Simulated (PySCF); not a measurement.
# C4H7BO3: a tour of settings, part 3 of 3

PySCF 2.14.0. Atoms count from 0. Earlier steps stand in the parts before.

## (5) J couplings: LC-wPBE/6-311+G(2d,p)

What the job is given:

```
{"job": {"kind": "j", "xc": "LC-wPBE", "basis": "6-311+G(2d,p)", "scf": {"aux": "def2-qzvpp-jkfit"}}, "charge": 0, "multiplicity": 1}
O      2.893393    -0.413732    -0.853153
C      1.995369    -0.334905    -0.066403
C      0.559330    -0.068242    -0.412968
C     -0.342503    -1.212460     0.084090
O     -1.706338    -0.913945    -0.089050
B     -2.126102     0.370255    -0.093909
O     -1.304254     1.430166     0.069923
C      0.076566     1.233935     0.252397
H      2.170133    -0.457574     1.021573
H      0.449318     0.026359    -1.498063
H     -0.151723    -1.402476     1.149141
H     -0.136039    -2.129644    -0.477628
H     -3.262985     0.576372    -0.250488
H      0.587973     2.097172    -0.186313
H      0.293448     1.206708     1.328939
```

Level: LC-wPBE/6-311+G(2d,p) indirect spin-spin coupling, non-relativistic, gas phase.

Standard output:

```text
final grid: 127272 points
cycle   1  E = -406.8180417159  dE =  1.862e+00  |g| = 1.191e+00  |ddm| = 3.735e+00
cycle   2  E = -406.6625846334  dE =  1.555e-01  |g| = 1.601e+00  |ddm| = 3.366e+00
cycle   3  E = -407.0905888610  dE = -4.280e-01  |g| = 1.361e-01  |ddm| = 1.668e+00
cycle   4  E = -407.0932034704  dE = -2.615e-03  |g| = 8.343e-02  |ddm| = 1.841e-01
cycle   5  E = -407.0944101000  dE = -1.207e-03  |g| = 1.273e-02  |ddm| = 8.051e-02
cycle   6  E = -407.0944649707  dE = -5.487e-05  |g| = 4.504e-03  |ddm| = 2.524e-02
cycle   7  E = -407.0944724412  dE = -7.471e-06  |g| = 1.458e-03  |ddm| = 9.080e-03
cycle   8  E = -407.0944735476  dE = -1.106e-06  |g| = 4.052e-04  |ddm| = 4.660e-03
cycle   9  E = -407.0944736440  dE = -9.646e-08  |g| = 1.133e-04  |ddm| = 1.819e-03
cycle  10  E = -407.0944736495  dE = -5.456e-09  |g| = 2.251e-05  |ddm| = 3.987e-04
cycle  11  E = -407.0944736497  dE = -2.450e-10  |g| = 8.397e-06  |ddm| = 7.896e-05
converged SCF energy = -407.0944736497

Indirect spin-spin couplings (Hz)
  i      j    bonds     total        FC       PSO       DSO        SD
  0 O    1 C    1     35.208    14.674    20.590    -0.056         -
  0 O    2 C    2     -0.203    -2.080     1.851     0.026         -
  0 O    3 C    3     -0.807    -0.587    -0.246     0.027         -
  0 O    7 C    3     -0.781    -0.547    -0.259     0.025         -
  0 O    8 H    2     -3.094    -6.557     3.074     0.389         -
  0 O    9 H    3     -1.063    -1.712     0.651    -0.002         -
  0 O   10 H    4      0.461     0.086     0.223     0.151         -
  0 O   14 H    4      0.432     0.082     0.201     0.149         -
  1 C    2 C    1     35.688    37.367    -1.989     0.310         -
  1 C    3 C    2      1.943     1.876    -0.018     0.085         -
  1 C    4 O    3     -0.019    -0.157     0.113     0.025         -
  1 C    5 B    4     -0.364    -0.353     0.042    -0.066     0.013
  1 C    6 O    3     -0.028    -0.166     0.112     0.026         -
  1 C    7 C    2      1.762     1.691    -0.014     0.085         -
  1 C    8 H    1    143.112   143.235    -1.268     1.145         -
  1 C    9 H    2     -6.176    -5.794    -0.427     0.045         -
  1 C   10 H    3      2.608     2.683    -0.356     0.281         -
  1 C   11 H    3      0.649     0.541    -0.052     0.160         -
  1 C   12 H    5      0.991     1.027     0.220    -0.256         -
  1 C   13 H    3      0.664     0.553    -0.050     0.160         -
  1 C   14 H    3      2.564     2.627    -0.345     0.282         -
  2 C    3 C    1     23.808    24.159    -0.652     0.300         -
  2 C    4 O    2      0.808     0.650     0.178    -0.019         -
  2 C    5 B    3      5.228     5.382    -0.176     0.046    -0.024
  2 C    6 O    2      0.790     0.633     0.176    -0.019         -
  2 C    7 C    1     23.606    23.954    -0.649     0.301         -
  2 C    8 H    2     18.557    18.817    -0.247    -0.013         -
  2 C    9 H    1    115.848   114.169     0.387     1.292         -
  2 C   10 H    2     -2.869    -2.882    -0.059     0.072         -
  2 C   11 H    2     -1.985    -1.882    -0.157     0.054         -
  2 C   12 H    4     -0.577    -0.504     0.221    -0.294         -
  2 C   13 H    2     -1.967    -1.865    -0.156     0.054         -
  2 C   14 H    2     -2.798    -2.809    -0.060     0.072         -
  3 C    4 O    1     20.096    21.605    -1.365    -0.143         -
  3 C    5 B    2     -1.812    -1.690    -0.044    -0.051    -0.027
  3 C    6 O    3     -1.637    -1.772     0.134     0.002         -
  3 C    7 C    2     -2.635    -2.606    -0.092     0.063         -
  3 C    8 H    3      1.054     0.996    -0.108     0.166         -
  3 C    9 H    2     -3.923    -3.828    -0.183     0.088         -
  3 C   10 H    1    119.076   118.004    -0.061     1.133         -
  3 C   11 H    1    126.881   125.917    -0.110     1.074         -
  3 C   12 H    3      4.036     4.141     0.375    -0.480         -
  3 C   13 H    3      5.118     5.209     0.304    -0.395         -
  3 C   14 H    3      2.526     2.535    -0.123     0.114         -
  4 O    5 B    1     -0.541    -5.313     5.071    -0.170    -0.130
  4 O    7 C    3     -1.641    -1.776     0.134     0.002         -
  4 O    9 H    3     -0.397    -0.243    -0.135    -0.019         -
  4 O   10 H    2     -3.616    -3.059    -0.608     0.051         -
  4 O   11 H    2     -7.538    -6.980    -0.593     0.035         -
  4 O   12 H    2    -24.932   -25.468     0.474     0.063         -
  5 B    6 O    1     -0.521    -5.294     5.072    -0.170    -0.130
  5 B    7 C    2     -1.811    -1.688    -0.044    -0.052    -0.027
  5 B    9 H    4     -0.303    -0.231    -0.154     0.092    -0.010
  5 B   10 H    3      0.239     0.376     0.203    -0.324    -0.017
  5 B   11 H    3      3.261     3.304     0.628    -0.690     0.018
  5 B   12 H    1    151.452   151.281    -1.384     1.358     0.196
  5 B   13 H    3      3.272     3.315     0.629    -0.690     0.018
  5 B   14 H    3      0.235     0.372     0.202    -0.322    -0.017
  6 O    7 C    1     20.111    21.612    -1.357    -0.143         -
  6 O    9 H    3     -0.403    -0.248    -0.135    -0.020         -
  6 O   12 H    2    -24.904   -25.441     0.475     0.062         -
  6 O   13 H    2     -7.522    -6.966    -0.590     0.035         -
  6 O   14 H    2     -3.602    -3.045    -0.607     0.051         -
  7 C    8 H    3      0.981     0.927    -0.101     0.155         -
  7 C    9 H    2     -4.068    -3.973    -0.185     0.090         -
  7 C   10 H    3      2.524     2.532    -0.122     0.114         -
  7 C   11 H    3      5.139     5.230     0.304    -0.395         -
  7 C   12 H    3      4.026     4.131     0.375    -0.480         -
  7 C   13 H    1    127.046   126.084    -0.113     1.074         -
  7 C   14 H    1    119.167   118.097    -0.062     1.133         -
  8 H    9 H    3      4.621     5.095     2.126    -2.599         -
  8 H   11 H    4     -0.188    -0.129     0.390    -0.449         -
  8 H   12 H    6     -0.181    -0.035     0.880    -1.026         -
  8 H   13 H    4     -0.193    -0.128     0.430    -0.496         -
  9 H   10 H    3      9.307     9.706     2.103    -2.502         -
  9 H   11 H    3      4.392     4.365    -0.268     0.295         -
  9 H   13 H    3      4.399     4.371    -0.272     0.300         -
  9 H   14 H    3      9.304     9.704     2.102    -2.501         -
 10 H   11 H    2    -12.130   -11.905     1.557    -1.782         -
 10 H   12 H    4     -1.098    -0.866     1.284    -1.515         -
 10 H   13 H    4     -0.443    -0.206     1.345    -1.582         -
 11 H   12 H    4     -0.809    -0.603     1.459    -1.665         -
 11 H   13 H    4      1.712     1.950     1.562    -1.800         -
 11 H   14 H    4     -0.446    -0.209     1.345    -1.582         -
 12 H   13 H    4     -0.807    -0.602     1.460    -1.665         -
 12 H   14 H    4     -1.099    -0.868     1.282    -1.514         -
 13 H   14 H    2    -12.120   -11.895     1.557    -1.782         -
```

It took 71 s on 1 thread of Arm Neoverse V1, shared host; peak memory 1.1 GiB.

The basis is not made for couplings: without tight functions at the nuclei these values are rough.

This run: J(B5,H12) 151.5 Hz, J(C1,H8) 143.1 Hz, J(C3,H11) 127.0 Hz (means over like pairs).

## (6) Nuclear shieldings: wB97X-D/6-31G*

The job, as its differences from that of step 5:

```diff
@@ -1,2 +1,2 @@
-{"job": {"kind": "j", "xc": "LC-wPBE", "basis": "6-311+G(2d,p)", "scf": {"aux": "def2-qzvpp-jkfit"}}, "charge": 0, "multiplicity": 1}
+{"job": {"kind": "nmr", "xc": "wB97X-D", "basis": "6-31G*", "pop": false, "scf": {"conv": 1e-06, "aux": "def2-universal-jkfit"}}, "charge": 0, "multiplicity": 1}
 O      2.893393    -0.413732    -0.853153
```

Level: GIAO wB97X-D/6-31G* NMR shielding, non-relativistic, gas phase.

Standard output:

```text
final grid: 127272 points
cycle   1  E = -406.8282716039  dE =  1.694e+00  |g| = 1.122e+00  |ddm| = 3.666e+00
cycle   2  E = -406.6105055827  dE =  2.178e-01  |g| = 1.608e+00  |ddm| = 2.034e+00
cycle   3  E = -407.0815273169  dE = -4.710e-01  |g| = 1.434e-01  |ddm| = 1.281e+00
cycle   4  E = -407.0847741642  dE = -3.247e-03  |g| = 7.765e-02  |ddm| = 1.358e-01
cycle   5  E = -407.0858800820  dE = -1.106e-03  |g| = 1.131e-02  |ddm| = 6.337e-02
cycle   6  E = -407.0859170638  dE = -3.698e-05  |g| = 4.372e-03  |ddm| = 1.783e-02
cycle   7  E = -407.0859226659  dE = -5.602e-06  |g| = 1.099e-03  |ddm| = 7.250e-03
cycle   8  E = -407.0859232149  dE = -5.490e-07  |g| = 2.510e-04  |ddm| = 2.968e-03
converged SCF energy = -407.0859232149

GIAO shielding tensors (ppm)
atom      isotropic    diamagn.    paramagn.     s11        s22        s33       span
  0 O     -324.724     392.689    -717.413   -952.078   -399.593    377.499   1329.576
  1 C        8.348     250.568    -242.220    -76.208     -6.167    107.418    183.626
  2 C      145.994     250.595    -104.601    125.365    133.930    178.686     53.322
  3 C      138.826     245.036    -106.209    120.982    127.424    168.073     47.091
  4 O      241.099     387.555    -146.456    118.991    239.639    364.668    245.677
  5 B       92.306     198.538    -106.231     80.862     88.311    107.746     26.884
  6 O      240.859     387.570    -146.711    118.967    239.391    364.219    245.252
  7 C      138.876     245.017    -106.141    121.205    127.357    168.066     46.861
  8 H       22.774      28.220      -5.447     19.852     21.724     26.746      6.893
  9 H       29.645      32.573      -2.928     27.535     28.338     33.062      5.527
 10 H       28.034      30.562      -2.528     24.601     26.437     33.064      8.463
 11 H       28.336      29.515      -1.180     24.087     28.095     32.825      8.738
 12 H       28.392      29.952      -1.560     25.566     27.218     32.393      6.827
 13 H       28.348      29.534      -1.186     24.080     28.125     32.840      8.759
 14 H       28.054      30.560      -2.506     24.614     26.494     33.055      8.441
```

Run time: 15 s. Hardware: 1 thread of Arm Neoverse V1, shared host; peak memory 0.69 GiB.

In short: δ C1 188.5, C3 58.0, C2 50.9, O0 651.4, H8 9.74, H10 4.47 ppm (means over like atoms).

## (7) Side by side: NMR shifts

Shifts (ppm) of some atoms, chosen among heavy atoms and hydrogens apart, means over like atoms, with basis size and wall time:

| run | C1 | C3 | C2 | H12 | H9 | O0 | O4 | functions | time |
| --- | --- | --- | --- | --- | --- | --- | --- | --- | --- |
| PBE0/pcSseg-1 | 202.6 | 62.6 | 55.6 | 3.98 | 2.71 | 738.8 | 118.1 | 171 | 27 s |
| wB97X-D/6-31G* | 188.5 | 58.0 | 50.9 | 4.13 | 2.87 | 651.4 | 85.7 | 126 | 15 s |

## (8) Side by side: spin-spin couplings

Couplings (Hz), each a mean over the pairs like the one named, with basis size and wall time:

| run | B5–H12 | C1–H8 | C3–H11 | C3–H10 | C2–H9 | C1–C2 | C2–C3 | functions | time |
| --- | --- | --- | --- | --- | --- | --- | --- | --- | --- |
| OPBE/def2-SVP | 257.7 | 193.1 | 188.7 | 165.8 | 160.1 | 84.2 | 56.1 | 147 | 25 s |
| LC-wPBE/6-311+G(2d,p) | 151.5 | 143.1 | 127.0 | 119.1 | 115.8 | 35.7 | 23.7 | 258 | 71 s |

## (9) What came out

This closing draws on all 3 parts.

| quantity | value |
| --- | --- |
| 13C shifts against TMS (PBE0/pcSseg-1, means over atoms taken as alike) | 202.6, 62.6, 55.6 ppm |
| 1H shifts against TMS (PBE0/pcSseg-1, means over atoms taken as alike) | 9.74, 4.42, 4.21, 3.98, 2.71 ppm |
| 17O shifts against H2O (PBE0/pcSseg-1, means over atoms taken as alike) | 738.8, 118.1 ppm |
| 11B shifts against BF3·OEt2 (PBE0/pcSseg-1) | 22.4 ppm |
| potential on the surface of density 0.002 e/bohr³, 1st and 99th percentile | -1.29 V and 1.58 V |
| lowest singlet (PBE0/def2-SVPD) | 4.16 eV (298 nm), f = 0.000 |
| brightest single state of those computed | state 3, 6.61 eV, f = 0.086 |
| lowest triplet | 3.50 eV |
| largest coupling of the table (OPBE/def2-SVP) | 1J(B,H) B5–H12, 257.7 Hz |
| range of the shift of O0 | 651.4 to 738.8 ppm |
| range of J(B5,H12), mean over like pairs | 151.5 to 257.7 Hz |

What this shows: Single values in the summary come from the first sound run of each kind (PBE0/pcSseg-1; PBE0/def2-SVPD; OPBE/def2-SVP), which need not be the best level. At PBE0/pcSseg-1: Shielding is most anisotropic at O0 (span 1438 ppm, paramagnetic term -798 ppm). The first singlet state (HOMO→LUMO 0.98) lies at 4.16 eV and is dark; of the 6 states computed, the strongest absorption comes from state 3 at 6.61 eV. The lowest triplet lies 0.65 eV below the lowest singlet (triplets in Tamm-Dancoff, singlets in full TDDFT). In the run at OPBE/def2-SVP, the largest coupling of the table is B5–H12, 257.7 Hz, of which the Fermi-contact term gives 256.9 Hz. Couplings across rotatable bonds belong to this one conformer; where others are populated, the observed values are averages. Among the atoms with a shift in every run: In ppm, O0 moves most: its shift spreads over 87.4 ppm, from 651.4 (wB97X-D/6-31G*) to 738.8 (PBE0/pcSseg-1). The coupling B5–H12, as a mean over pairs of its kind, runs from 151.5 Hz (LC-wPBE/6-311+G(2d,p)) to 257.7 Hz (OPBE/def2-SVP). Couplings from bases without tight functions are rough.
